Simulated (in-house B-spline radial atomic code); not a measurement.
# Bh⁴⁴⁺: ionisation energy by several methods

How far do functionals differ on the ionisation energy of Bh⁴⁴⁺? Each run solves Bh⁴⁴⁺ and then the next ion ([Kr] 4d10 4f14 5s2).

Program: in-house B-spline radial atomic code version 1. Level of theory: scalar-relativistic (X2C), several functionals, spin-polarised, exact exchange averaged over the configuration; spherical all-electron atom at the radial basis limit. These are calculated values, not measurements, unless marked.

### 1 Starting point

- element: bohrium (Z = 107)
- charge: +44
- electrons: 63
- configuration: [Kr] 4d10 4f14 5s2 5p1
- nucleus: Fermi, rms radius 5.973 fm

Outer shells as boxes (Hund's rule):

[Kr] 4d10 4f14 5s2 5p1
```
[Kr] core
4d [↑↓][↑↓][↑↓][↑↓][↑↓]
4f [↑↓][↑↓][↑↓][↑↓][↑↓][↑↓][↑↓]
5s [↑↓]
5p [↑ ][  ][  ]
```

Where spins are not typed, each open shell is filled with up spins first.

The configuration is taken from the isoelectronic series, and need not be the lowest at this charge.

### 2 PBE0

Input settings:

```ini
Z = 107
electrons = 63.0
configuration = [Kr] 4d10 4f14 5s2 5p1
hamiltonian = x2c
method = pbe0
spin_polarised = True
nucleus = fermi
rms_radius = 5.973322202599964
mass_number = 270
atomic_mass = 270.133366
speed_of_light = 137.035999084
exact_exchange = averaged over the configuration
```

The run is started by

```sh
python run_scf.py task.json out
```

task.json lists these runs, among others, and the program works through them in turn.

From the run's result record (rounded, not every field):

```text
{
  "status": "converged",
  "scf [iteration, energy, orbital gradient]": [
    [1, -40258.6000671, 9.74],
    [2, -40477.7409033, 3.32],
    [3, -40509.0582387, 1.06],
    [4, -40512.5302151, 0.33],
    [5, -40512.8527698, 0.125],
    [6, -40512.9120118, 0.00286],
    [7, -40512.9120346, 2.22e-05],
    [8, -40512.9120346, 1.79e-06],
    [9, -40512.9120346, 2.69e-08]
  ],
  "energy [hartree]": {"total": -40512.9120346, "kinetic": 55524.3682516, "nuclear": -106060.01526, "coulomb": 10606.7784769, "exact_exchange": -143.467942543, "xc": -440.575560685},
  "orbitals [hartree, bohr; first row names the columns]": [
    ["name", "occ", "eps", "<r>", "<r^2>", "<1/r>", "r_max"],
    ["1s up", 1.0, -6278.5664, 0.0096527, 0.00013995, 204.18, 0.0047929],
    ["1s down", 1.0, -6278.5399, 0.0096527, 0.00013995, 204.18, 0.0047928],
    ["2s up", 1.0, -1299.5319, 0.043592, 0.0023325, 50.444, 0.037191],
    ["2s down", 1.0, -1299.5178, 0.043592, 0.0023325, 50.444, 0.037191],
    ["2p up", 3.0, -1035.1219, 0.042953, 0.0022891, 30.706, 0.032712],
    ["2p down", 3.0, -1035.0982, 0.042954, 0.0022892, 30.706, 0.032713],
    ["3s up", 1.0, -387.95722, 0.11537, 0.015419, 17.163, 0.10768],
    ["3s down", 1.0, -387.9379, 0.11537, 0.015419, 17.162, 0.10769],
    ["3p up", 3.0, -316.34576, 0.12256, 0.017574, 12.048, 0.11349],
    ["3p down", 3.0, -316.32288, 0.12257, 0.017575, 12.048, 0.11349],
    ["3d up", 5.0, -263.02106, 0.11402, 0.015186, 10.499, 0.094228],
    ["3d down", 5.0, -263.00541, 0.11402, 0.015185, 10.499, 0.09423],
    ["4s up", 1.0, -148.69563, 0.24601, 0.068503, 7.1886, 0.23772],
    ["4s down", 1.0, -148.65958, 0.24602, 0.068504, 7.1878, 0.23775],
    ["4p up", 3.0, -124.8837, 0.26893, 0.082239, 5.4715, 0.2593],
    ["4p down", 3.0, -124.84394, 0.26888, 0.082204, 5.4718, 0.25933],
    ["4d up", 5.0, -104.53284, 0.27736, 0.088283, 4.8073, 0.26244],
    ["4d down", 5.0, -104.49966, 0.27725, 0.088203, 4.8089, 0.26244],
    ["4f up", 7.0, -86.220467, 0.26158, 0.078366, 4.4509, 0.22007],
    ["4f down", 7.0, -86.192685, 0.26145, 0.078273, 4.4525, 0.22005],
    ["5s up", 1.0, -74.502942, 0.45975, 0.236, 3.5332, 0.45975],
    ["5s down", 1.0, -74.309787, 0.45951, 0.2358, 3.538, 0.45943],
    ["5p up", 1.0, -65.347109, 0.50217, 0.28232, 2.8776, 0.50483]
  ],
  "sum_r [bohr^k]": {"-1": 1072.637, "1": 12.43173, "2": 3.67019},
  "radius_at_0.001 [bohr]": 1.08,
  "radius_enclosing_fraction [bohr]": {"0.5": 0.177, "0.9": 0.381, "0.99": 0.6087},
  "slater [hartree]": {
    "F0(5s up,5s up)": 1.947,
    "F0(5s up,5s down)": 1.9475,
    "F0(5s up,5p up)": 1.8563,
    "G1(5s up,5p up)": 1.2017,
    "F0(5s down,5s down)": 1.948,
    "F0(5s down,5p up)": 1.8567,
    "F0(5p up,5p up)": 1.7823,
    "F2(5p up,5p up)": 0.94784
  },
  "ionisation_energy [hartree]": 65.9455481
}
```

Wall time 0.56 s (1 thread, shared host).

The run also solves the next ion with the same method; the record keeps the difference, ionisation_energy. radius_at_0.001 is where the density falls to 0.001 electrons per bohr³.

Radial density 4πr²n(r) and radial functions P(r) = rR(r):

| r (bohr) | 4πr²n | 5s down | 5p up |
| --- | --- | --- | --- |
| 0.00108 | 94.39 | 0.4250 | 0.0236 |
| 0.00159 | 124.3 | 0.4789 | 0.0390 |
| 0.00235 | 155.3 | 0.5175 | 0.0649 |
| 0.00347 | 179.2 | 0.5209 | 0.1077 |
| 0.00511 | 185.4 | 0.4611 | 0.1758 |
| 0.00755 | 168.4 | 0.3035 | 0.2793 |
| 0.0111 | 143.1 | 0.0323 | 0.4159 |
| 0.0164 | 147.6 | -0.3213 | 0.5584 |
| 0.0243 | 197.3 | -0.5933 | 0.6087 |
| 0.0358 | 218.0 | -0.4888 | 0.3992 |
| 0.0529 | 174.1 | 0.1528 | -0.1699 |
| 0.0780 | 194.6 | 0.8074 | -0.7527 |
| 0.115 | 198.7 | 0.3612 | -0.4918 |
| 0.170 | 137.7 | -0.9603 | 0.7241 |
| 0.251 | 153.1 | -0.6312 | 0.8994 |
| 0.370 | 67.60 | 1.3847 | -0.9022 |
| 0.547 | 12.73 | 1.5855 | -1.6990 |
| 0.807 | 0.7286 | 0.4007 | -0.6042 |
| 1.19 | 0.002577 | 0.0190 | -0.0429 |
| 1.76 | 1.283e-07 | 0.0001 | -0.0003 |

Clear maxima of the radial density (full grid of the record): 0.0051, 0.036, 0.095, 0.25 bohr.

### 3 ωB97X

Changes to the settings of step 2:

```diff
@@ -4,3 +4,3 @@
 hamiltonian = x2c
-method = pbe0
+method = wb97x
 spin_polarised = True
```

Results of the run:

```text
{
  "status": "converged",
  "scf [iteration, energy, orbital gradient]": [
    [1, -40262.1657234, 9.74],
    [2, -40481.0502485, 3.39],
    [3, -40512.7286612, 1.07],
    [4, -40516.2122957, 0.327],
    [5, -40516.5326484, 0.13],
    [6, -40516.592302, 0.00293],
    [7, -40516.5923253, 0.000107],
    [8, -40516.5923253, 4.42e-06],
    [9, -40516.5923253, 1.4e-07]
  ],
  "energy [hartree]": {"total": -40516.5923253, "kinetic": 55538.6022036, "nuclear": -106074.840293, "coulomb": 10607.3574011, "exact_exchange": -99.3336800157, "xc": -488.377956537},
  "orbitals [hartree, bohr; first row names the columns]": [
    ["name", "occ", "eps", "<r>"],
    ["1s up", 1.0, -6274.8949, 0.0096527],
    ["1s down", 1.0, -6274.8709, 0.0096526],
    ["2s up", 1.0, -1298.2465, 0.043593],
    ["2s down", 1.0, -1298.2335, 0.043593],
    ["2p up", 3.0, -1034.0693, 0.042954],
    ["2p down", 3.0, -1034.0477, 0.042954],
    ["3s up", 1.0, -387.36597, 0.11538],
    ["3s down", 1.0, -387.34889, 0.11538],
    ["3p up", 3.0, -315.87644, 0.12258],
    ["3p down", 3.0, -315.85665, 0.12258],
    ["3d up", 5.0, -262.68118, 0.11402],
    ["3d down", 5.0, -262.66626, 0.11402],
    ["4s up", 1.0, -148.44409, 0.24599],
    ["4s down", 1.0, -148.41643, 0.246],
    ["4p up", 3.0, -124.69115, 0.26897],
    ["4p down", 3.0, -124.66266, 0.26895],
    ["4d up", 5.0, -104.42435, 0.27741],
    ["4d down", 5.0, -104.39978, 0.27732],
    ["4f up", 7.0, -86.189399, 0.26158],
    ["4f down", 7.0, -86.166655, 0.26145],
    ["5s up", 1.0, -74.572479, 0.45908],
    ["5s down", 1.0, -74.36457, 0.45797],
    ["5p up", 1.0, -65.397293, 0.50067]
  ],
  "sum_r [bohr^k]": {"-1": 1072.836, "1": 12.42898, "2": 3.666848},
  "ionisation_energy [hartree]": 65.8945249
}
```

Wall time 1.4 s (1 thread, shared host).

### 4 r2SCAN0

Changes to the settings of step 3:

```diff
@@ -4,3 +4,3 @@
 hamiltonian = x2c
-method = wb97x
+method = r2scan0
 spin_polarised = True
```

Results of the run:

```text
{
  "status": "converged",
  "scf [iteration, energy, orbital gradient]": [
    [1, -40511.1903292, 0.311],
    [2, -40511.2132735, 0.00314],
    [3, -40511.2132768, 0.0016],
    [4, -40511.2132776, 0.000814],
    [5, -40511.2132778, 2.95e-05],
    [6, -40511.2132778, 4.67e-06],
    [7, -40511.2132778, 8.09e-07]
  ],
  "energy [hartree]": {"total": -40511.2132778, "kinetic": 55510.6363816, "nuclear": -106046.082258, "coulomb": 10606.5840518, "exact_exchange": -143.474005918, "xc": -438.87744746},
  "orbitals [hartree, bohr; first row names the columns]": [
    ["name", "occ", "eps", "<r>"],
    ["1s up", 1.0, -6282.4916, 0.009654],
    ["1s down", 1.0, -6282.457, 0.0096539],
    ["2s up", 1.0, -1301.4073, 0.043589],
    ["2s down", 1.0, -1301.3959, 0.043589],
    ["2p up", 3.0, -1036.5218, 0.042956],
    ["2p down", 3.0, -1036.4959, 0.042957],
    ["3s up", 1.0, -388.97413, 0.11533],
    ["3s down", 1.0, -388.95533, 0.11533],
    ["3p up", 3.0, -317.09923, 0.12254],
    ["3p down", 3.0, -317.07611, 0.12254],
    ["3d up", 5.0, -263.50702, 0.11405],
    ["3d down", 5.0, -263.48987, 0.11405],
    ["4s up", 1.0, -149.2246, 0.24606],
    ["4s down", 1.0, -149.1834, 0.24609],
    ["4p up", 3.0, -125.30503, 0.26881],
    ["4p down", 3.0, -125.26389, 0.26878],
    ["4d up", 5.0, -104.77989, 0.27731],
    ["4d down", 5.0, -104.74457, 0.27719],
    ["4f up", 7.0, -86.316789, 0.26165],
    ["4f down", 7.0, -86.284919, 0.2615],
    ["5s up", 1.0, -74.531418, 0.45997],
    ["5s down", 1.0, -74.274537, 0.45925],
    ["5p up", 1.0, -65.335266, 0.50203]
  ],
  "sum_r [bohr^k]": {"-1": 1072.444, "1": 12.43131, "2": 3.669497},
  "ionisation_energy [hartree]": 65.8975723
}
```

Run time: 0.67 s. Hardware: 1 thread, shared host.

Meta-GGA runs start from a PBE run whose iterations are not counted.

### 5 Results

| method | rung | total energy (hartree) | ΔSCF (eV) | −ε highest (eV) |
| --- | --- | --- | --- | --- |
| PBE0 | global hybrid | -40512.9120 | 1794.47 | 1778.19 (5p up) |
| r2SCAN0 | global hybrid | -40511.2133 | 1793.16 | 1777.86 (5p up) |
| ωB97X | range-separated hybrid | -40516.5923 | 1793.08 | 1779.55 (5p up) |

**Reading.** For the ionisation energy the methods span 1.39 eV, from ωB97X (1793.08 eV) to PBE0 (1794.47 eV), which is 0.077 % of the mean. No tabulated value is at hand. Relativistic terms that a run leaves out are large in so heavy an atom.

What each method cost (CPU seconds, one thread, shared host; runs marked * also made radial tables):

| method | CPU time |
| --- | --- |
| PBE0* | 0.56 s |
| r2SCAN0 | 0.67 s |
| ωB97X* | 1.4 s |
